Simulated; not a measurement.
# CuHg3: one candidate structure, part 2 of 4

Where does CuHg3 go from the start given, A15 type (Pm-3n, No. 223)?

DFT PBE, scalar-relativistic, plane waves, PAW.

## 4. Reference for the rattle test

The input, input.yaml:

```yaml
crystal:
  lattice:
    - [5.5644335657, 0.0, 0.0]
    - [0.0, 5.5644335657, 0.0]
    - [0.0, 0.0, 5.5644335657]
  atoms:
    - { symbol: Cu, position: [0.0, 0.0, 0.0] }
    - { symbol: Cu, position: [0.5, 0.5, 0.5] }
    - { symbol: Hg, position: [0.0, 0.5, 0.25] }
    - { symbol: Hg, position: [0.0, 0.5, 0.75] }
    - { symbol: Hg, position: [0.25, 1.0, 0.5] }
    - { symbol: Hg, position: [0.75, 0.0, 0.5] }
    - { symbol: Hg, position: [0.5, 0.75, 0.0] }
    - { symbol: Hg, position: [0.5, 0.25, 0.0] }
basis:
  ecutwfc: 420
kpoints:
  mp_grid: { grid: [4, 4, 4] }
hamiltonian:
  xc: pbe
scf:
  occupations: { method: gaussian, width: 0.1 }
output:
  forces: true
  stress: true
  eigenvalues: true
```

Command:

```console
$ dft run input.yaml --threads 1 --pin off --max-ram 2560MiB --backend cpu --events-out ev --progress --plain --runs-dir out
```

Standard output, cut to the lines that bear on the results:

```text
Warning: RAYON_NUM_THREADS=1 ignored (pool sized by the plan → 1); use --threads N
[...]
Pseudopotentials: kind: paw
Pseudopotential: Cu, paw, valence charge 19, recommended cutoff 420 eV (normal), Cu.paw
Pseudopotential: Hg, paw, valence charge 20, recommended cutoff 420 eV (normal), Hg.paw
Functional definition: PBE
[...]
Crystal: 8 atoms, lattice volume = 172.291 Å³
[...]
  atom   5  Hg    -0.00000000     0.00000000     0.00000000
  atom   6  Hg    -0.00000000    -0.00000000     0.00000000
  atom   7  Hg    -0.00000000    -0.00000000     0.00000000
  atom   8  Hg     0.00000000     0.00000000     0.00000000
[...]
--- Stress (GPa, compression-positive) ---
       -0.270429       0.000000       0.000000
        0.000000      -0.270429       0.000000
        0.000000       0.000000      -0.270429
  P = ⅓ Tr σ = -0.2704 GPa (-2.704 kbar)
--- Band table (eV; the first three rows and the last of 10) ---
[...]
```

Run time: 4.1 s. Hardware: 1 thread of Intel Xeon 6975P-C (Granite Rapids), shared host; peak memory 0.51 GiB.

## 5. Random kick, then relaxation

Atoms are moved at random (σ = 0.15 Å a coordinate) and the cell is strained at random by about 1.5 %.

The input, input.yaml:

```yaml
crystal:
  lattice:
    - [5.449529496, 0.0268074608, -0.0808461132]
    - [0.0268074608, 5.4113089443, -0.0086171679]
    - [-0.0808461132, -0.0086171679, 5.6248976649]
  atoms:
    - { symbol: Cu, position: [0.0360900137, -0.0016438846, -0.015141162] }
    - { symbol: Cu, position: [0.4852186895, 0.5096203152, 0.5415911474] }
    - { symbol: Hg, position: [-0.0319642638, 0.4844692491, 0.2318885058] }
    - { symbol: Hg, position: [0.0024863642, 0.4651814385, 0.7852015108] }
    - { symbol: Hg, position: [0.2642475545, 1.0105115302, 0.5169130539] }
    - { symbol: Hg, position: [0.7360310293, -0.0014424379, 0.4703988717] }
    - { symbol: Hg, position: [0.5126491854, 0.758921951, -0.0296849566] }
    - { symbol: Hg, position: [0.4952414272, 0.2743818387, -0.0011669711] }
basis:
  ecutwfc: 420
kpoints:
  mp_grid: { grid: [4, 4, 4] }
hamiltonian:
  xc: pbe
scf:
  occupations: { method: gaussian, width: 0.1 }
output:
  forces: true
  stress: true
  eigenvalues: true
relax:
  adjacent_minimum: "off"
  f_tol: 0.015
  max_steps: 120
  cell: { stress_tol: 0.15 }
```

Command:

```console
$ dft run input.yaml --threads 1 --pin off --max-ram 2560MiB --backend cpu --events-out ev --progress --plain --runs-dir out
```

Standard output:

```text
Warning: RAYON_NUM_THREADS=1 ignored (pool sized by the plan → 1); use --threads N
[... 9 set-up lines as earlier in the session ...]
Crystal: 8 atoms, lattice volume = 165.833 Å³
Basis set: ecut = 420 eV, 3223 PW (Γ), exchange–correlation on 80×80×80 points (8 copies of the dense FFT grid, shifted against one another)
Bands: 95, of which v1, the nominal top of the filled ones, is band 79 counted from 1 (78 counted from 0)
Symmetry: 1 space group operations
Space group: P1 (ITA 1), of the structure as read, at distance tolerance 5.5e-5 Å
k-points: 36 of 64 (time reversal used)
[... 8 set-up lines as earlier in the session ...]
SCF iter   1: F=—  HF=-96128.201233 eV  |F-HF|=—  |Δ(HF+E_count)|=         —  Δρ=1.87e-3  dr2=9.11e-3  ethr=1.77e-3  ⟨swp⟩=5.2  Hψ=11149  notcnv=0  defer=149
preconditioner: auto → Kerker (q_TF=auto, 2.706 Å⁻¹)  [metal: Δε(μ)=0.090 eV  Ē_g=10.841 eV  σ=0.100 eV  W_gap=0.46  n_scr=56 (ndim 8)  ℏωp=28.0 eV  f_vac=0.000  D(μ)=4.25/eV (n_scr^D=26)]
SCF iter   2: F=—  HF=-96128.205920 eV  |F-HF|=—  |Δ(HF+E_count)|=   4.69e-3  Δρ=1.20e-3  dr2=4.49e-3  ethr=5.77e-6  ⟨swp⟩=2.1  Hψ=5348  notcnv=0  defer=172
SCF iter   3: F=—  HF=-96128.205151 eV  |F-HF|=—  |Δ(HF+E_count)|=   7.70e-4  Δρ=3.44e-4  dr2=4.98e-4  ethr=2.84e-6  ⟨swp⟩=2.4  Hψ=4269  notcnv=0  defer=172
SCF iter   4: F=—  HF=-96128.205063 eV  |F-HF|=—  |Δ(HF+E_count)|=   8.74e-5  Δρ=1.79e-4  dr2=7.05e-5  ethr=3.15e-7  ⟨swp⟩=2.1  Hψ=3872  notcnv=0  defer=172
SCF iter   5: F=—  HF=-96128.205071 eV  |F-HF|=—  |Δ(HF+E_count)|=   7.70e-6  Δρ=1.81e-4  dr2=3.94e-5  ethr=4.46e-8  ⟨swp⟩=2.0  Hψ=5666  notcnv=0  defer=172
SCF iter   6: F=—  HF=-96128.205062 eV  |F-HF|=—  |Δ(HF+E_count)|=   8.59e-6  Δρ=3.01e-5  dr2=2.30e-6  ethr=2.49e-8  ⟨swp⟩=2.0  Hψ=5650  notcnv=0  defer=172
SCF iter   7: F=—  HF=-96128.205062 eV  |F-HF|=—  |Δ(HF+E_count)|=   1.30e-7  Δρ=9.18e-6  dr2=3.27e-7  ethr=1.45e-9  ⟨swp⟩=2.0  Hψ=4295  notcnv=0  defer=172
SCF iter   8: F=-96128.205062 eV  HF=-96128.205062 eV  |F-HF|=6.89e-8  |Δ(HF+E_count)|=   3.36e-8  Δρ=4.43e-6  dr2=4.38e-8  ethr=6.33e-11  ⟨swp⟩=9.8  Hψ=15529  notcnv=0
SCF 1 converged in 8 iterations: F = -96128.205062 eV  dr2 = 4.38e-8
relax step   1: F+E_penalty+E_count = -96128.20506239 eV  Δ(F+E_penalty+E_count) = +0.000e0 eV  max|allowed force component| = 2.832e0 eV/Å  Δτ_max = 0.0000 Å  P = +4.465 GPa  Ω = 165.833 Å³  (8 SCF iters, dr2 threshold 1.00e-7 eV, accepted)
[... from here on, the SCF cycles and remarks between the steps are left out ...]
relax step   2: F+E_penalty+E_count = -96128.79019373 eV  Δ(F+E_penalty+E_count) = -5.851e-1 eV  max|allowed force component| = 7.182e-1 eV/Å  Δτ_max = 0.1946 Å  P = +1.111 GPa  Ω = 170.159 Å³  energy of the carried Pulay correction = -1.745e-3 eV  (8 SCF iters, dr2 threshold 8.00e-7 eV, accepted)
relax step   3: F+E_penalty+E_count = -96128.96612606 eV  Δ(F+E_penalty+E_count) = -1.759e-1 eV  max|allowed force component| = 1.794e-1 eV/Å  Δτ_max = 0.2000 Å  P = +0.228 GPa  Ω = 171.593 Å³  energy of the carried Pulay correction = -2.314e-3 eV  (7 SCF iters, dr2 threshold 8.00e-7 eV, accepted)
relax step   4: F+E_penalty+E_count = -96129.08924270 eV  Δ(F+E_penalty+E_count) = -1.231e-1 eV  max|allowed force component| = 2.184e-1 eV/Å  Δτ_max = 0.1974 Å  P = +0.389 GPa  Ω = 171.773 Å³  energy of the carried Pulay correction = -2.385e-3 eV  (8 SCF iters, dr2 threshold 8.00e-7 eV, accepted)
relax step   5: F+E_penalty+E_count = -96129.21684921 eV  Δ(F+E_penalty+E_count) = -1.276e-1 eV  max|allowed force component| = 3.785e-1 eV/Å  Δτ_max = 0.1943 Å  P = +0.894 GPa  Ω = 172.352 Å³  energy of the carried Pulay correction = -2.613e-3 eV  (9 SCF iters, dr2 threshold 8.00e-7 eV, accepted)
relax step   6: F+E_penalty+E_count = -96129.39011823 eV  Δ(F+E_penalty+E_count) = -1.733e-1 eV  max|allowed force component| = 3.257e-1 eV/Å  Δτ_max = 0.1946 Å  P = +0.760 GPa  Ω = 173.631 Å³  energy of the carried Pulay correction = -3.114e-3 eV  (8 SCF iters, dr2 threshold 8.00e-7 eV, accepted)
relax step   7: F+E_penalty+E_count = -96129.51995876 eV  Δ(F+E_penalty+E_count) = -1.298e-1 eV  max|allowed force component| = 2.552e-1 eV/Å  Δτ_max = 0.2000 Å  P = +0.843 GPa  Ω = 173.630 Å³  energy of the carried Pulay correction = -3.113e-3 eV  (9 SCF iters, dr2 threshold 8.00e-7 eV, accepted)
relax step   8: F+E_penalty+E_count = -96129.54626902 eV  Δ(F+E_penalty+E_count) = -2.631e-2 eV  max|allowed force component| = 3.788e-1 eV/Å  Δτ_max = 0.1948 Å  P = +0.159 GPa  Ω = 175.464 Å³  energy of the carried Pulay correction = -3.825e-3 eV  (9 SCF iters, dr2 threshold 8.00e-7 eV, accepted)
relax step   9: F+E_penalty+E_count = -96129.62898532 eV  Δ(F+E_penalty+E_count) = -8.272e-2 eV  max|allowed force component| = 1.189e-1 eV/Å  Δτ_max = 0.2000 Å  P = +0.075 GPa  Ω = 175.633 Å³  energy of the carried Pulay correction = -3.890e-3 eV  (9 SCF iters, dr2 threshold 8.00e-7 eV, accepted)
relax step  10: F+E_penalty+E_count = -96129.66736453 eV  Δ(F+E_penalty+E_count) = -3.838e-2 eV  max|allowed force component| = 6.922e-2 eV/Å  Δτ_max = 0.1954 Å  P = +0.138 GPa  Ω = 175.727 Å³  energy of the carried Pulay correction = -3.927e-3 eV  (9 SCF iters, dr2 threshold 8.00e-7 eV, accepted)
relax step  11: F+E_penalty+E_count = -96129.69991382 eV  Δ(F+E_penalty+E_count) = -3.255e-2 eV  max|allowed force component| = 5.552e-2 eV/Å  Δτ_max = 0.1911 Å  P = +0.002 GPa  Ω = 176.125 Å³  energy of the carried Pulay correction = -4.080e-3 eV  (9 SCF iters, dr2 threshold 8.00e-7 eV, accepted)
relax step  12: F+E_penalty+E_count = -96129.72041768 eV  Δ(F+E_penalty+E_count) = -2.050e-2 eV  max|allowed force component| = 6.032e-2 eV/Å  Δτ_max = 0.1930 Å  P = -0.102 GPa  Ω = 176.378 Å³  energy of the carried Pulay correction = -4.177e-3 eV  (9 SCF iters, dr2 threshold 8.00e-7 eV, accepted)
relax step  13: F+E_penalty+E_count = -96129.76391839 eV  Δ(F+E_penalty+E_count) = -4.350e-2 eV  max|allowed force component| = 3.523e-2 eV/Å  Δτ_max = 0.0883 Å  P = +0.334 GPa  Ω = 175.358 Å³  energy of the carried Pulay correction = -3.784e-3 eV  (8 SCF iters, dr2 threshold 8.00e-7 eV, accepted)
relax step  14: F+E_penalty+E_count = -96129.77183036 eV  Δ(F+E_penalty+E_count) = -7.912e-3 eV  max|allowed force component| = 1.247e-1 eV/Å  Δτ_max = 0.0866 Å  P = +0.088 GPa  Ω = 176.211 Å³  energy of the carried Pulay correction = -4.113e-3 eV  (8 SCF iters, dr2 threshold 8.00e-7 eV, accepted)
relax step  15: F+E_penalty+E_count = -96129.80278338 eV  Δ(F+E_penalty+E_count) = -3.095e-2 eV  max|allowed force component| = 9.516e-2 eV/Å  Δτ_max = 0.0982 Å  P = -0.421 GPa  Ω = 178.368 Å³  energy of the carried Pulay correction = -4.937e-3 eV  (8 SCF iters, dr2 threshold 8.00e-7 eV, accepted)
relax step  16: F+E_penalty+E_count = -96129.81716278 eV  Δ(F+E_penalty+E_count) = -1.438e-2 eV  max|allowed force component| = 2.868e-2 eV/Å  Δτ_max = 0.0770 Å  P = -0.121 GPa  Ω = 176.678 Å³  energy of the carried Pulay correction = -4.292e-3 eV  (8 SCF iters, dr2 threshold 8.00e-7 eV, accepted)
relax step  17: F+E_penalty+E_count = -96129.81338030 eV  Δ(F+E_penalty+E_count) = +3.782e-3 eV  max|allowed force component| = 9.901e-2 eV/Å  Δτ_max = 0.0608 Å  P = +0.379 GPa  Ω = 174.630 Å³  energy of the carried Pulay correction = -3.502e-3 eV  (8 SCF iters, dr2 threshold 8.00e-7 eV, rejected (line search))
relax step  18: F+E_penalty+E_count = -96129.82373027 eV  Δ(F+E_penalty+E_count) = -6.567e-3 eV  max|allowed force component| = 9.729e-3 eV/Å  Δτ_max = 0.0181 Å  P = -0.058 GPa  Ω = 176.252 Å³  energy of the carried Pulay correction = -4.129e-3 eV  (11 SCF iters, accepted)
relax step  19: F+E_penalty+E_count = -96129.84769145 eV  Δ(F+E_penalty+E_count) = -2.396e-2 eV  max|allowed force component| = 9.184e-3 eV/Å  Δτ_max = 0.0000 Å  P = +0.263 GPa  Ω = 176.252 Å³  stress off target by 6.57e-1 GPa  SCF on the basis re-selected at this cell (its energy is not comparable with the rows above)  (9 SCF iters)
relax step  20: F+E_penalty+E_count = -96129.85058997 eV  Δ(F+E_penalty+E_count) = -2.899e-3 eV  max|allowed force component| = 4.376e-2 eV/Å  Δτ_max = 0.0632 Å  P = -0.123 GPa  Ω = 178.293 Å³  energy of the carried Pulay correction = -7.349e-4 eV  (7 SCF iters, dr2 threshold 8.00e-7 eV, accepted)
relax step  21: F+E_penalty+E_count = -96129.85439218 eV  Δ(F+E_penalty+E_count) = -3.802e-3 eV  max|allowed force component| = 1.665e-2 eV/Å  Δτ_max = 0.0328 Å  P = +0.020 GPa  Ω = 178.190 Å³  energy of the carried Pulay correction = -6.868e-4 eV  (7 SCF iters, dr2 threshold 1.64e-7 eV, accepted)
relax step  22: F+E_penalty+E_count = -96129.85525865 eV  Δ(F+E_penalty+E_count) = -8.665e-4 eV  max|allowed force component| = 7.749e-3 eV/Å  Δτ_max = 0.0195 Å  P = +0.012 GPa  Ω = 178.021 Å³  energy of the carried Pulay correction = -6.230e-4 eV  (8 SCF iters, dr2 threshold 1.73e-8 eV, accepted)
relax step  23: F+E_penalty+E_count = -96129.85579366 eV  Δ(F+E_penalty+E_count) = -5.350e-4 eV  max|allowed force component| = 7.766e-3 eV/Å  Δτ_max = 0.0000 Å  P = +0.007 GPa  Ω = 178.021 Å³  stress off target by 2.77e-2 GPa  SCF on the basis re-selected at this cell (its energy is not comparable with the rows above)  (6 SCF iters)
basis re-selected at this cell: Δ(F+E_penalty+E_count) = -5.350e-4 eV, ΔP = -0.005 GPa vs the last step (what re-selecting the basis moved, of the pressure what is left beyond the Pulay correction that the steps carried, after the strain that the cell walked since its last selection, with what the two solves' SCF thresholds leave and, on support functions, any second-order correction that the steps lacked; it is no measure of the basis error at this ecutwfc). This SCF's stress stands 2.77e-2 GPa from its target on what of the cell is left free (relax.cell.stress_tol is 1.50e-1 GPa) and its largest allowed force component is 7.77e-3 eV/Å (relax.f_tol is 1.50e-2 eV/Å): within both
SCF converged after 6 iterations
Free energy (F): -96129.855794 eV
Harris-Foulkes:  -96129.855794 eV  (|F-HF|=2.91e-11)
Internal energy: -96129.849050 eV  (E = F + TS)
E sigma→0 (E₀):  -96129.852422 eV
Entropy (-TS):   -0.006744 eV (-0.843 meV/atom)
Fermi energy:    13.905878 eV
--- Per-component energies (eV) ---
  E_band       = -3273.157020
  E_kinetic    = 4222.680543
  E_local      = -25376.366635  (includes V_loc(G=0)·N_el)
  E_nonlocal   = 1227.066223
  E_hartree    = 11018.497447
  E_xc         = -1499.650011
  E_vxc        = -1802.062225  (∫ρ·V_xc dr)
  E_paw        = -63006.811536  (= ΣΔE_a)
  E_vpaw       = -3581.476188  (= ΣTr[D̂ρ^β])
  E_aug_tail   = 0.006078  (compensation charges beyond the density's cutoff)
  E_ewald      = -22715.271159
  E_smearing   = -0.006744  (= −TS)
  E_closure    = -0.000000  (closes the sum)
  Σ components = -96129.855794   (vs F -96129.855794, Δ=0.00e0)
--- Forces (eV/Å), atoms counted from 1 ---
  atom   1  Cu    -0.00629905    -0.00409870     0.00219792
  atom   2  Cu     0.00461360     0.00574572     0.00180527
  atom   3  Hg     0.00365458    -0.00776643    -0.00255123
  atom   4  Hg     0.00693518    -0.00414631    -0.00236861
  atom   5  Hg    -0.00303533    -0.00062158     0.00334937
  atom   6  Hg    -0.00568682     0.00295513    -0.00177324
  atom   7  Hg    -0.00227103     0.00707339    -0.00371285
  atom   8  Hg     0.00208871     0.00085869     0.00305347
  max |Σ_I F_I| component: 1.69e-7 eV/Å
--- Stress (GPa, compression-positive) ---
       -0.010932      -0.012050       0.002158
       -0.012050       0.004378      -0.004233
        0.002158      -0.004233       0.026313
  P = ⅓ Tr σ = 0.0066 GPa (0.066 kbar)
--- Band table (eV; the first three rows and the last of 36) ---
  k-point 0: bands = ["-101.1394", "-101.1391", "-101.0448", "-101.0433", "-101.0427", "-101.0413", "-98.4552", "-98.4549", "-55.8785", "-55.8783", "-55.8438", "-55.8435", "-55.8224", "-55.8221", "-49.6011", "-49.5953", "-49.5830", "-49.5796", "-49.5762", "-49.5719", "-49.5116", "-49.5114", "-49.4942", "-49.4927", "-49.4781", "-49.4769", "-49.4746", "-49.4739", "-49.4701", "-49.4672", "-49.4658", "-49.4644", "4.9506", "6.0413", "6.0501", "6.1489", "6.1745", "6.2775", "6.4217", "6.5196", "6.5927", "6.6086", "6.6120", "6.6361", "6.7698", "6.8236", "6.8574", "6.8678", "6.8751", "7.0580", "7.1270", "7.1578", "7.2174", "7.2342", "7.2795", "7.3115", "7.3652", "7.4148", "7.4381", "7.5624", "7.7648", "7.8576", "7.9181", "9.3211", "9.8883", "10.3901", "11.0671", "11.1360", "11.1702", "11.3297", "11.3682", "11.3732", "11.4205", "11.4672", "11.5536", "11.7532", "12.5782", "12.7602", "12.9173", "15.6519", "15.8846", "16.1287", "16.2598", "16.6828", "17.1181", "17.1790", "17.5409", "17.7384", "18.6740", "19.5687", "20.5946", "20.6322", "21.1032", "21.1928", "21.9269"]
[... 3 lines left out ...]
--- Relaxed structure (21 steps of the walk, 20 accepted, 2 SCFs on fresh bases) ---
  F+E_penalty+E_count = -96129.85579366 eV   max|allowed force component| = 7.766e-3 eV/Å   (the final SCF, on the basis selected at the relaxed cell)
  cell:  # Å, volume = 178.0215 Å³
    - [5.260520261981614, -0.5222946210114675, -0.012055346728936059]
    - [-0.5186082792670677, 5.259878610808686, 6.624335678228482e-5]
    - [0.006684147497233742, 0.009754526968181913, 6.497392887093065]
  atoms:
    - { symbol: Cu, position: [0.00634719111250874, -0.11976102793538718, -0.04637340479775901] }
    - { symbol: Cu, position: [0.6194528252173082, 0.49404776055530203, 0.453735480050531] }
    - { symbol: Hg, position: [0.12451969064634608, 0.6245322929682993, 0.3394166342953607] }
    - { symbol: Hg, position: [-0.1243553240947813, 0.3751458178547608, 0.8383997180970104] }
    - { symbol: Hg, position: [0.2550377846705838, 1.1296763079790018, 0.6182116642007086] }
    - { symbol: Hg, position: [0.7488134705608129, -0.0005198162724942547, 0.33857194198579527] }
    - { symbol: Hg, position: [0.5007595638046219, 0.7509798641854835, -0.1602272504778149] }
    - { symbol: Hg, position: [0.3694247980825991, 0.24589880086503343, 0.11826521654616748] }
```

It took 12 min on 1 thread of Intel Xeon 6975P-C (Granite Rapids), shared host; peak memory 0.75 GiB.

Relaxation path:

| step | energy from step 1 (eV/cell) | largest force component (eV/Å) | pressure (GPa) | volume (Å³) |
| --- | --- | --- | --- | --- |
| 1 | 0.0000 | 2.8323 | 4.47 | 165.83 |
| 2 | -0.5851 | 0.7182 | 1.11 | 170.16 |
| 3 | -0.7611 | 0.1794 | 0.23 | 171.59 |
| 4 | -0.8842 | 0.2184 | 0.39 | 171.77 |
| 5 | -1.0118 | 0.3785 | 0.89 | 172.35 |
| 6 | -1.1851 | 0.3257 | 0.76 | 173.63 |
| 7 | -1.3149 | 0.2552 | 0.84 | 173.63 |
| 8 | -1.3412 | 0.3788 | 0.16 | 175.46 |
| 9 | -1.4239 | 0.1189 | 0.08 | 175.63 |
| 10 | -1.4623 | 0.0692 | 0.14 | 175.73 |
| 11 | -1.4949 | 0.0555 | 0.00 | 176.12 |
| 12 | -1.5154 | 0.0603 | -0.10 | 176.38 |
| 13 | -1.5589 | 0.0352 | 0.33 | 175.36 |
| 14 | -1.5668 | 0.1247 | 0.09 | 176.21 |
| 15 | -1.5977 | 0.0952 | -0.42 | 178.37 |
| 16 | -1.6121 | 0.0287 | -0.12 | 176.68 |
| 17 | -1.6083 | 0.0990 | 0.38 | 174.63 |
| 18 | -1.6187 | 0.0097 | -0.06 | 176.25 |
| 19 | -1.6426 | 0.0092 | 0.26 | 176.25 |
| 20 | -1.6455 | 0.0438 | -0.12 | 178.29 |
| 21 | -1.6493 | 0.0166 | 0.02 | 178.19 |
| 22 | -1.6502 | 0.0077 | 0.01 | 178.02 |
| 23 | -1.6507 | 0.0078 | 0.01 | 178.02 |

Step 1 is the start. Steps 19, 23 each repeat the geometry before them on a plane-wave basis chosen anew, so the energy can jump there without any move. Step 17 was tried and not accepted.

|  | before | after | change |
| --- | --- | --- | --- |
| a (Å) | 5.450 | 5.286 | -3.0 % |
| b (Å) | 5.411 | 5.285 | -2.3 % |
| c (Å) | 5.625 | 6.497 | +15.5 % |
| α (°) | 90.18 | 89.92 | -0.3 % |
| β (°) | 91.67 | 90.08 | -1.7 % |
| γ (°) | 89.43 | 101.30 | +13.3 % |
| volume (Å³/atom) | 20.73 | 22.25 | +7.3 % |
| shortest distance (Å) | 2.527 | 2.666 | +5.5 % |
| space group (0.01 Å) | P1 | P1 | same |

Against the unmoved cell on the same mesh the energy changed by -119.8 meV/atom and the volume by +3.3 %; the space group found is Cmc2_1 at a tolerance of 0.1 Å. It fell into a lower structure: the start was a saddle or a shallow minimum. That structure is relaxed properly next.

## 6. Probe: one point at the start (the lower structure)

The input, input.yaml:

```yaml
crystal:
  lattice:
    - [4.0875420766, -3.3515136525, 0.0]
    - [4.0875420766, 3.3515136525, 0.0]
    - [0.0, 0.0, 6.4974036474]
  atoms:
    - { symbol: Cu, position: [0.6934471829, 0.3065528171, 0.0463734048] }
    - { symbol: Cu, position: [0.3065528171, 0.6934471829, 0.5463734048] }
    - { symbol: Hg, position: [0.8116196825, 0.5622594961, 0.6605833657] }
    - { symbol: Hg, position: [0.5622594961, 0.8116196825, 0.1605833657] }
    - { symbol: Hg, position: [0.9425111477, 0.0574888523, 0.3817883358] }
    - { symbol: Hg, position: [0.4377405039, 0.1883803175, 0.6605833657] }
    - { symbol: Hg, position: [0.1883803175, 0.4377405039, 0.1605833657] }
    - { symbol: Hg, position: [0.0574888523, 0.9425111477, 0.8817883358] }
basis:
  ecutwfc: 420
kpoints:
  mp_grid: { grid: [4, 4, 4] }
hamiltonian:
  xc: pbe
scf:
  occupations: { method: gaussian, width: 0.1 }
  lower_state_search: "off"
output:
  forces: true
  stress: true
  eigenvalues: true
```

Command:

```console
$ dft run input.yaml --threads 1 --pin off --max-ram 2560MiB --backend cpu --events-out ev --progress --plain --runs-dir out
```

Standard output, cut to the lines that bear on the results:

```text
Warning: RAYON_NUM_THREADS=1 ignored (pool sized by the plan → 1); use --threads N
[...]
[... 4 set-up lines as earlier in the session ...]
[...]
Crystal: 8 atoms, lattice volume = 178.022 Å³
[...]
  atom   5  Hg     0.00000000     0.00429591    -0.01890042
  atom   6  Hg    -0.04109573     0.00441523     0.00837448
  atom   7  Hg    -0.04109573    -0.00441523     0.00837448
  atom   8  Hg     0.00000000    -0.00429591    -0.01890042
[...]
--- Stress (GPa, compression-positive) ---
       -0.010068       0.000000       0.000000
        0.000000       0.030008       0.000000
        0.000000       0.000000       0.013814
  P = ⅓ Tr σ = 0.0113 GPa (0.113 kbar)
--- Band table (eV; the first three rows and the last of 21) ---
[...]
```

Wall time 14 s (1 thread of Intel Xeon 6975P-C (Granite Rapids), shared host); peak memory 0.58 GiB.

Read-out: pressure 0.0 GPa, largest force 0.04 eV/Å, gap on this mesh none (metal). The gap decides the next run's mesh: 8×8×6 points.

(Part 2 of 4 ends here.)
